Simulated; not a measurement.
# GaF (SMILES [F][Ga]) at RPA@PBE0/def2-TZVPPD

What is the electronic atomisation energy of GaF at RPA@PBE0/def2-TZVPPD? 

Program for the calculation: unnamed code.

30 further runs of the same task are left out: 30 set aside as unsound or not needed.

### Step 1. Starting point

The species is GaF (2 atoms), meant as a singlet with charge 0. As SMILES, `[F][Ga]`. The coordinates come from a PBE0-D4/def2-TZVP relaxation.

Bond lengths: F1–Ga2 1.787 Å.

### Step 2. A single-point energy at RPA@PBE0/def2-TZVPPD

The input, run.yaml:

```yaml
crystal:
  periodic: [false, false, false]
  atoms:
    - {symbol: F, position_ang: [0.000000, -0.000000, 0.006300]}
    - {symbol: Ga, position_ang: [-0.000000, 0.000000, 1.792850]}
basis:
  gaussian:
    orbitals: def2-TZVPPD.json
accuracy: high
hamiltonian:
  xc: pbe0
correlation:
  method: rpa
  frozen_orbitals: {F: 1, Ga: 9}
```

The basis set def2-TZVPPD is read from a file made from the Basis Set Exchange's data (not shown).

Command:

```sh
$ dft run run.yaml --threads 1 --pin off --max-ram 3480MiB --events-out events.jsonl --progress --plain --runs-dir runs
```

What it wrote:

```text
Warning: RAYON_NUM_THREADS=1 ignored (pool sized by the plan → 1); use --threads N
Functional definition: PBE0
  name "PBE0"
  parameter a = 0.25
  parameter kappa = 0.804
  parameter beta = 0.06672455060314922
  exchange = (1 - a)*pbe_x(kappa = kappa, mu = beta*pi^2/3) + a*exact_x
  correlation = pbe_c(beta = beta)
1230 factors; integrals over basis functions are off by at most 4.6e-9 eV
mean field evaluation 1: about -55085.0559 eV, gradient 4.4e1 eV
mean field evaluation 2: about -55085.0763 eV, gradient 4.4e1 eV
mean field evaluation 4: about -55088.0128 eV, gradient 5.2e0 eV
mean field evaluation 8: about -55088.0520 eV, gradient 7.8e-1 eV
mean field evaluation 16: about -55088.0532 eV, gradient 6.6e-6 eV
mean field -55088.05315641 eV, -2024.4486134744 hartree, gradient 2.8e-8 eV, S^2 0.000000; 0 other end points of the search recorded, 0 dependent functions left out
10 core orbitals not correlated: weight in the atoms' cores, before any rotation towards them, 1.000 or more for the frozen orbitals, at most 0.000 for the correlated occupied ones
reference -55042.38639899 eV, -2022.7703910932 hartree; 10, 10 occupied and 74, 74 virtual orbitals, 1230 factors
Total energy: -55059.37351080 eV, -2023.3946559381 hartree
```

Wall time 5.4 s (1 thread of Arm Neoverse V2, shared host); peak memory 0.22 GiB.

### Step 3. The F atom, same level

The input, molecule.yaml:

```yaml
crystal:
  periodic: [false, false, false]
  atoms:
    - {symbol: F, position_ang: [0.000000, 0.000000, 0.000000]}
basis:
  gaussian:
    orbitals: def2-TZVPPD.json
magnetization:
  spin_polarized: true
  initial_magnetization: 1
hamiltonian:
  xc: {name: PBE0}
correlation:
  method: rpa
  frozen_orbitals: {F: 1}
accuracy: high
```

The basis set def2-TZVPPD is read from a file made from the Basis Set Exchange's data (not shown).

Command:

```sh
$ dft run molecule.yaml --threads 1 --pin off --max-ram 3480MiB --events-out events.jsonl --progress --plain --runs-dir runs
```

What it wrote, cut to the lines that bear on the results:

```text
Warning: RAYON_NUM_THREADS=1 ignored (pool sized by the plan → 1); use --threads N
[... 2 set-up lines as earlier in the session ...]
[...]
387 factors; integrals over basis functions are off by at most 3.7e-9 eV
[...]
mean field -2712.35013510 eV, -99.6770289678 hartree, gradient 1.2e-8 eV, S^2 0.751799; 0 other end points of the search recorded, 0 dependent functions left out
1 core orbitals not correlated: weight in the atoms' cores, before any rotation towards them, 1.000 or more for the frozen orbitals, at most 0.000 for the correlated occupied ones
reference -2705.03760772 eV, -99.4082985433 hartree; 4, 3 occupied and 35, 36 virtual orbitals, 387 factors
Total energy: -2713.34879703 eV, -99.7137291171 hartree
```

Run time: 0.62 s. Hardware: 1 thread of Arm Neoverse V2, shared host; peak memory 0.096 GiB.

### Step 4. The Ga atom at the same level

The input, job.yaml:

```yaml
crystal:
  periodic: [false, false, false]
  atoms:
    - {symbol: Ga, position_ang: [0.000000, 0.000000, 0.000000]}
basis:
  gaussian:
    orbitals: def2-TZVPPD.json
correlation:
  method: rpa
  frozen_orbitals: {Ga: 9}
hamiltonian:
  xc: {name: PBE0}
magnetization:
  spin_polarized: true
  initial_magnetization: 1
accuracy: high
```

The basis set def2-TZVPPD is read from a file made from the Basis Set Exchange's data (not shown).

Run the same way, it converges to -1923.46794 Eh (log not shown).

### Step 5. Outcome

Level: RPA@PBE0/def2-TZVPPD, 10 core orbitals frozen.

```
                                  quantity           value
                    molecule: total energy  -2023.39466 Eh
molecule: RPA correlation energy (valence)      -624.3 mEh
                      F atom: total energy    -99.71373 Eh
  F atom: RPA correlation energy (valence)      -305.4 mEh
 F atom: ⟨S²⟩ of the reference determinant           0.752
                     Ga atom: total energy  -1923.46794 Eh
 Ga atom: RPA correlation energy (valence)      -255.5 mEh
Ga atom: ⟨S²⟩ of the reference determinant           0.754
             electronic atomisation energy        5.796 eV
```

Taking the molecule apart into free atoms costs 5.80 eV (134 kcal/mol), before zero-point energy and without spin-orbit coupling.
